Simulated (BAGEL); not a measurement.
**AlClF2 (SMILES [F][Al]([F])[Cl]): PBE0/def2-SVPD (density fitting with cc-pvqz-jkfit)**

What is the energy change on altering one bond length of AlClF2 at PBE0/def2-SVPD (density fitting with cc-pvqz-jkfit)? 

Program for the calculation: BAGEL 1.2.2.

11 further runs of the same task are left out: 1 that didn't finish, 10 set aside as unsound or not needed.

**1. The system as given**

AlClF2 has 4 atoms, charge 0, and is taken as a singlet. As SMILES, `[F][Al]([F])[Cl]`. The shape is that of a PBE0-D4/def2-TZVP optimisation.

Bond lengths: F1–Al2 1.631 Å, Al2–F3 1.631 Å, Al2–Cl4 2.061 Å. Angles: F1–Al2–F3 119.0°, F1–Al2–Cl4 120.5°, F3–Al2–Cl4 120.5°.

**2. The energy at PBE0/def2-SVPD (density fitting with cc-pvqz-jkfit)**

Input file calc.json:

```json
{ "bagel" : [

{
  "title" : "molecule",
  "basis" : "def2-svpd.json",
  "df_basis" : "cc-pvqz-jkfit",
  "angstrom" : true,
  "geometry" : [
    { "atom" : "F", "xyz" : [       0.997200,       0.721760,       1.149640 ] },
    { "atom" : "Al", "xyz" : [       0.069280,      -0.050750,       0.053570 ] },
    { "atom" : "F", "xyz" : [       0.273490,      -1.653820,      -0.164660 ] },
    { "atom" : "Cl", "xyz" : [      -1.339980,       0.982810,      -1.038560 ] }
  ]
},

{ "title" : "ks", "xc_func" : "pbe0" },

{ "title" : "print", "file" : "orbitals.molden", "orbitals" : true }

]}
```

The basis set def2-SVPD is read from a file made from the Basis Set Exchange's data (not shown).

Launch:

```sh
$ BAGEL_NUM_THREADS=1 BAGEL calc.json > calc.out
```

Output:

```text
* using 1 threads per process

  ===============================================================
  ===============================================================

  *** Geometry ***

  { "atom" : "F", "xyz" : [      1.884435,      1.363929,      2.172505 ] },
  { "atom" : "Al", "xyz" : [      0.130920,     -0.095904,      0.101233 ] },
  { "atom" : "F", "xyz" : [      0.516821,     -3.125267,     -0.311162 ] },
  { "atom" : "Cl", "xyz" : [     -2.532195,      1.857242,     -1.962594 ] },

  Number of auxiliary basis functions:      508

  Since a DF basis is specified, we compute 2- and 3-index integrals:
    o Being stored without compression. Storage requirement is 0.038 GB

  Number of basis functions:       97
  Number of electrons      :       48

    * METHOD: MOLECULE                             0.24

  *** Kohn-Sham DFT ***

    * Removing 5911 points whose weight is below 1.00e-10
    * Grid points: 53713

  === Nuclear Repulsion ===
   198.3479351707

       - DIIS with orbital gradients will be used.

  === KS iteration (pbe0 / def2-svpd.json) ===
      0       -881.78309109          0.10387815           0.25
      1       -868.96756508          0.16892140           0.24
      2       -889.80783854          0.08809970           0.24
      3       -898.88126285          0.08493267           0.24
      4       -901.30841589          0.03201358           0.24
      5       -901.37790743          0.02947238           0.24
      6       -901.59914805          0.01709074           0.23
      7       -901.71411372          0.00395077           0.23
      8       -901.72385557          0.00044332           0.23
      9       -901.72393840          0.00014117           0.24
     10       -901.72394472          0.00007322           0.23
     11       -901.72394707          0.00000521           0.24
     12       -901.72394708          0.00000200           0.24
     13       -901.72394708          0.00000073           0.24
     14       -901.72394708          0.00000053           0.23
     15       -901.72394708          0.00000006           0.24
     16       -901.72394708          0.00000004           0.23
     17       -901.72394708          0.00000001           0.24
     18       -901.72394708          0.00000000           0.24
    * SCF iteration converged.

    * Permanent dipole moment:
           (    0.139122,    -0.102253,     0.108267) a.u.

    * METHOD: KS                                   4.71

    * METHOD: PRINT                                0.02

  ===============================================================
```

Wall time 5.1 s (1 thread of Arm Neoverse V1, shared host); peak memory 0.29 GiB.

**3. The distorted shape, same level**

Input file dft.json:

```json
{ "bagel" : [

{
  "title" : "molecule",
  "basis" : "def2-svpd.json",
  "df_basis" : "cc-pvqz-jkfit",
  "angstrom" : "true",
  "geometry" : [
    { "atom" : "F", "xyz" : [    1.136386,    0.837635,    1.314049 ] },
    { "atom" : "Al", "xyz" : [    0.069280,   -0.050750,    0.053570 ] },
    { "atom" : "F", "xyz" : [    0.273490,   -1.653820,   -0.164660 ] },
    { "atom" : "Cl", "xyz" : [   -1.339980,    0.982810,   -1.038560 ] }
  ]
},
{ "title" : "ks", "xc_func" : "pbe0" },
{ "title" : "print", "file" : "orbitals.molden", "orbitals" : "true" }

]}
```

The basis set def2-SVPD is read from a file made from the Basis Set Exchange's data (not shown).

Launch:

```sh
$ BAGEL_NUM_THREADS=1 BAGEL dft.json > dft.out
```

Output:

```text
* using 1 threads per process

  ===============================================================
  ===============================================================

  *** Geometry ***

  { "atom" : "F", "xyz" : [      2.147458,      1.582901,      2.483193 ] },
  { "atom" : "Al", "xyz" : [      0.130920,     -0.095904,      0.101233 ] },
  { "atom" : "F", "xyz" : [      0.516821,     -3.125267,     -0.311162 ] },
  { "atom" : "Cl", "xyz" : [     -2.532195,      1.857242,     -1.962594 ] },

  Number of auxiliary basis functions:      508

  Since a DF basis is specified, we compute 2- and 3-index integrals:
    o Being stored without compression. Storage requirement is 0.038 GB

  Number of basis functions:       97
  Number of electrons      :       48

    * METHOD: MOLECULE                             0.25

  *** Kohn-Sham DFT ***

    * Removing 5702 points whose weight is below 1.00e-10
    * Grid points: 53922

  === Nuclear Repulsion ===
   190.7968507360

       - DIIS with orbital gradients will be used.

  === KS iteration (pbe0 / def2-svpd.json) ===
      0       -881.78084340          0.10362515           0.26
      1       -865.52344437          0.16275874           0.24
      2       -856.58358610          0.10879422           0.25
      3       -871.77457207          0.11043967           0.25
      4       -900.64055940          0.04019315           0.24
      5       -901.40646351          0.02561073           0.24
      6       -901.66275049          0.00914157           0.25
      7       -901.68330905          0.00680866           0.24
      8       -901.70148153          0.00297173           0.24
      9       -901.70525103          0.00094578           0.24
     10       -901.70569699          0.00010708           0.24
     11       -901.70570420          0.00002925           0.24
     12       -901.70570456          0.00000721           0.24
     13       -901.70570459          0.00000080           0.24
     14       -901.70570459          0.00000025           0.24
     15       -901.70570459          0.00000011           0.24
     16       -901.70570459          0.00000008           0.24
     17       -901.70570459          0.00000001           0.24
    * SCF iteration converged.

    * Permanent dipole moment:
           (    0.389953,     0.053748,     0.390839) a.u.

    * METHOD: KS                                   4.65

    * METHOD: PRINT                                0.02

  ===============================================================
```

Wall time 5.1 s (1 thread of Arm Neoverse V1, shared host); peak memory 0.29 GiB.

**4. Results**

At PBE0/def2-SVPD (density fitting with cc-pvqz-jkfit):

| quantity | value |
| --- | --- |
| first shape: total energy | -901.72395 Eh |
| first shape: dipole moment | 0.52 D |
| first shape: HOMO energy | -10.09 eV |
| first shape: LUMO energy | -1.62 eV |
| first shape: HOMO–LUMO gap | 8.48 eV |
| distorted shape: total energy | -901.70570 Eh |
| distorted shape: dipole moment | 1.41 D |
| distorted shape: HOMO energy | -10.32 eV |
| distorted shape: LUMO energy | -2.14 eV |
| distorted shape: HOMO–LUMO gap | 8.18 eV |
| energy change with the F1–Al2 bond stretched from 1.631 to 1.875 Å | 0.496 eV |

In words: With the F1–Al2 bond stretched from 1.631 to 1.875 Å the energy rises by 0.50 eV (47.9 kJ/mol). The first shape isn't relaxed at this level, so the change isn't measured from a minimum.
